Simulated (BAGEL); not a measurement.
# CBr3Cl (tribromochloromethane) at B3LYP/6-31G(d) (density fitting with cc-pvqz-jkfit, spherical functions)

Aim: the energy change on altering one bond length of CBr3Cl (tribromochloromethane) at B3LYP/6-31G* (density fitting with cc-pvqz-jkfit, spherical functions), from 2 runs. 

The results are computed with BAGEL 1.2.2.

1 further run of the same task is left out (set aside as unsound or not needed). Runs told in other sessions of the task aren't counted.

### Step 1. The molecule

CBr3Cl has 5 atoms, charge 0, and is taken as a singlet. As SMILES, `ClC(Br)(Br)Br`. The shape is that of a PBE0-D4/def2-TZVP optimisation.

Bond lengths: Cl1–C2 1.752 Å, C2–Br3 1.936 Å, C2–Br4 1.936 Å, C2–Br5 1.936 Å. Angles: Cl1–C2–Br3 109.6°, Cl1–C2–Br4 109.6°, Cl1–C2–Br5 109.6°, Br3–C2–Br4 109.3°, Br3–C2–Br5 109.3°, Br4–C2–Br5 109.3°.

### Step 2. The energy at B3LYP/6-31G(d) (density fitting with cc-pvqz-jkfit, spherical functions)

input.json

```json
{ "bagel" : [

{
  "title" : "molecule",
  "basis" : "6-31gs.json",
  "df_basis" : "cc-pvqz-jkfit",
  "angstrom" : true,
  "geometry" : [
    { "atom" : "Cl", "xyz" : [    0.502940,   -0.962520,    1.425130 ] },
    { "atom" : "C", "xyz" : [    0.011270,   -0.021520,    0.031890 ] },
    { "atom" : "Br", "xyz" : [   -1.502860,    1.091010,    0.499540 ] },
    { "atom" : "Br", "xyz" : [   -0.489600,   -1.210140,   -1.412170 ] },
    { "atom" : "Br", "xyz" : [    1.478250,    1.103170,   -0.544380 ] }
  ]
},
{
  "title" : "ks",
  "xc_func" : "b3lyp",
  "charge" : 0
},
{
  "title" : "print",
  "file" : "orbitals.molden",
  "orbitals" : true
}

]}
```

The basis set 6-31G* is read from a file made from the Basis Set Exchange's data (not shown).

The run is started by

```
$ BAGEL_NUM_THREADS=1 BAGEL input.json > input.out
```

The log of the run:

```text
* using 1 threads per process

  ===============================================================
  ===============================================================

  *** Geometry ***

  { "atom" : "Cl", "xyz" : [      0.950419,     -1.818899,      2.693105 ] },
  { "atom" : "C", "xyz" : [      0.021297,     -0.040667,      0.060263 ] },
  { "atom" : "Br", "xyz" : [     -2.839994,      2.061710,      0.943994 ] },
  { "atom" : "Br", "xyz" : [     -0.925210,     -2.286833,     -2.668615 ] },
  { "atom" : "Br", "xyz" : [      2.793488,      2.084689,     -1.028729 ] },

  Number of auxiliary basis functions:      908

  Since a DF basis is specified, we compute 2- and 3-index integrals:
    o Being stored without compression. Storage requirement is 0.119 GB

  Number of basis functions:      128
  Number of electrons      :      128

    * METHOD: MOLECULE                             1.39

  *** Kohn-Sham DFT ***

    * Removing 10069 points whose weight is below 1.00e-10
    * Grid points: 64461

  === Nuclear Repulsion ===
  1131.8624050434

       - DIIS with orbital gradients will be used.

  === KS iteration (b3lyp / 6-31gs.json) ===
      0      -7990.92372779          0.13988551           1.22
      1      -7582.05935746          0.63529025           1.21
      2      -7796.59261170          0.16723236           1.21
      3      -7682.93498757          0.37464861           1.20
      4      -7809.87775061          0.36428610           1.21
      5      -7958.73611741          0.31630057           1.21
      6      -7990.47426946          0.35744570           1.21
      7      -7994.99146458          0.26351553           1.21
      8      -7906.13903008          0.18673098           1.21
      9      -8031.79390998          0.13264976           1.21
     10      -8147.60463828          0.13401293           1.21
     11      -8212.61240858          0.06685704           1.22
     12      -8215.45722225          0.04671496           1.22
     13      -8216.77182173          0.03742406           1.22
     14      -8219.29676254          0.02256451           1.22
     15      -8219.45688571          0.01600401           1.22
     16      -8219.85190843          0.00347271           1.22
     17      -8219.87646325          0.00075617           1.22
     18      -8219.87711336          0.00024388           1.22
     19      -8219.87716903          0.00009754           1.20
     20      -8219.87718684          0.00002614           1.20
     21      -8219.87718776          0.00000401           1.20
     22      -8219.87718779          0.00000232           1.20
     23      -8219.87718780          0.00000080           1.20
     24      -8219.87718780          0.00000032           1.21
     25      -8219.87718780          0.00000009           1.20
     26      -8219.87718780          0.00000004           1.20
     27      -8219.87718780          0.00000001           1.20
    * SCF iteration converged.

    * Permanent dipole moment:
           (    0.006157,    -0.011763,     0.017474) a.u.

    * METHOD: KS                                  34.28

    * METHOD: PRINT                                0.04

  ===============================================================
```

Run time: 36 s. Hardware: 1 thread of Arm Neoverse V1, shared host; peak memory 0.69 GiB.

### Step 3. The distorted shape

calc.json

```json
{ "bagel": [

{
  "title": "molecule",
  "basis": "6-31gs.json",
  "df_basis": "cc-pvqz-jkfit",
  "angstrom": true,
  "geometry": [
    { "atom": "Cl", "xyz": [       0.653200,      -0.605936,       1.858346 ] },
    { "atom": "C", "xyz": [       0.161530,       0.335064,       0.465106 ] },
    { "atom": "Br", "xyz": [      -1.352600,       1.447594,       0.932756 ] },
    { "atom": "Br", "xyz": [      -0.489600,      -1.210140,      -1.412170 ] },
    { "atom": "Br", "xyz": [       1.628510,       1.459754,      -0.111164 ] }
  ]
},

{
  "title": "ks",
  "xc_func": "b3lyp"
},

{
  "title": "print",
  "file": "orbitals.molden",
  "orbitals": true
}

]}
```

The basis set 6-31G* is read from a file made from the Basis Set Exchange's data (not shown).

The run is started by

```
$ BAGEL_NUM_THREADS=1 BAGEL calc.json > calc.out
```

The log of the run:

```text
* using 1 threads per process

  ===============================================================
  ===============================================================

  *** Geometry ***

  { "atom" : "Cl", "xyz" : [      1.234369,     -1.145053,      3.511765 ] },
  { "atom" : "C", "xyz" : [      0.305247,      0.633179,      0.878923 ] },
  { "atom" : "Br", "xyz" : [     -2.556044,      2.735556,      1.762653 ] },
  { "atom" : "Br", "xyz" : [     -0.925210,     -2.286833,     -2.668615 ] },
  { "atom" : "Br", "xyz" : [      3.077438,      2.758535,     -0.210070 ] },

  Number of auxiliary basis functions:      908

  Since a DF basis is specified, we compute 2- and 3-index integrals:
    o Being stored without compression. Storage requirement is 0.119 GB

  Number of basis functions:      128
  Number of electrons      :      128

    * METHOD: MOLECULE                             1.39

  *** Kohn-Sham DFT ***

    * Removing 9470 points whose weight is below 1.00e-10
    * Grid points: 65060

  === Nuclear Repulsion ===
  1048.7003171500

       - DIIS with orbital gradients will be used.

  === KS iteration (b3lyp / 6-31gs.json) ===
      0      -7990.06381514          0.13690189           1.14
      1      -7460.66570503          0.53877449           1.13
      2      -7791.20370644          0.15917246           1.14
      3      -7686.52495343          0.30891386           1.14
      4      -7886.33977775          0.27123548           1.16
      5      -8053.76201813          0.24820644           1.16
      6      -8156.27952945          0.13979786           1.15
      7      -8214.80873232          0.07493813           1.15
      8      -8215.74560566          0.06632355           1.15
      9      -8218.05076327          0.02176975           1.15
     10      -8219.50505123          0.01256751           1.15
     11      -8219.77862038          0.00639475           1.16
     12      -8219.82854981          0.00233553           1.16
     13      -8219.84477126          0.00058885           1.16
     14      -8219.84515521          0.00035134           1.16
     15      -8219.84545041          0.00011438           1.16
     16      -8219.84548269          0.00006473           1.15
     17      -8219.84548918          0.00001704           1.15
     18      -8219.84548957          0.00000492           1.16
     19      -8219.84548959          0.00000141           1.15
     20      -8219.84548959          0.00000038           1.16
     21      -8219.84548959          0.00000012           1.16
     22      -8219.84548959          0.00000008           1.16
     23      -8219.84548959          0.00000004           1.23
     24      -8219.84548959          0.00000002           1.22
     25      -8219.84548959          0.00000001           1.22
    * SCF iteration converged.

    * Permanent dipole moment:
           (   -0.226389,    -0.613069,    -0.653532) a.u.

    * METHOD: KS                                  30.55

    * METHOD: PRINT                                0.04

  ===============================================================
```

Run time: 32 s. Hardware: 1 thread of Arm Neoverse V1, shared host; peak memory 0.69 GiB.

### Step 4. Summary of results

Level: B3LYP/6-31G* (density fitting with cc-pvqz-jkfit, spherical functions).

```
                                                          quantity           value
                                         first shape: total energy  -8219.87719 Eh
                                        first shape: dipole moment          0.06 D
                                          first shape: HOMO energy        -7.94 eV
                                          first shape: LUMO energy        -2.63 eV
                                        first shape: HOMO–LUMO gap         5.32 eV
                                     distorted shape: total energy  -8219.84549 Eh
                                    distorted shape: dipole moment          2.35 D
                                      distorted shape: HOMO energy        -7.79 eV
                                      distorted shape: LUMO energy        -4.57 eV
                                    distorted shape: HOMO–LUMO gap         3.22 eV
energy change with the C2–Br4 bond stretched from 1.936 to 2.517 Å        0.863 eV
```

In words: With the C2–Br4 bond stretched from 1.936 to 2.517 Å the energy rises by 0.86 eV (19.9 kcal/mol). The first shape isn't relaxed at this level, so the change isn't measured from a minimum.
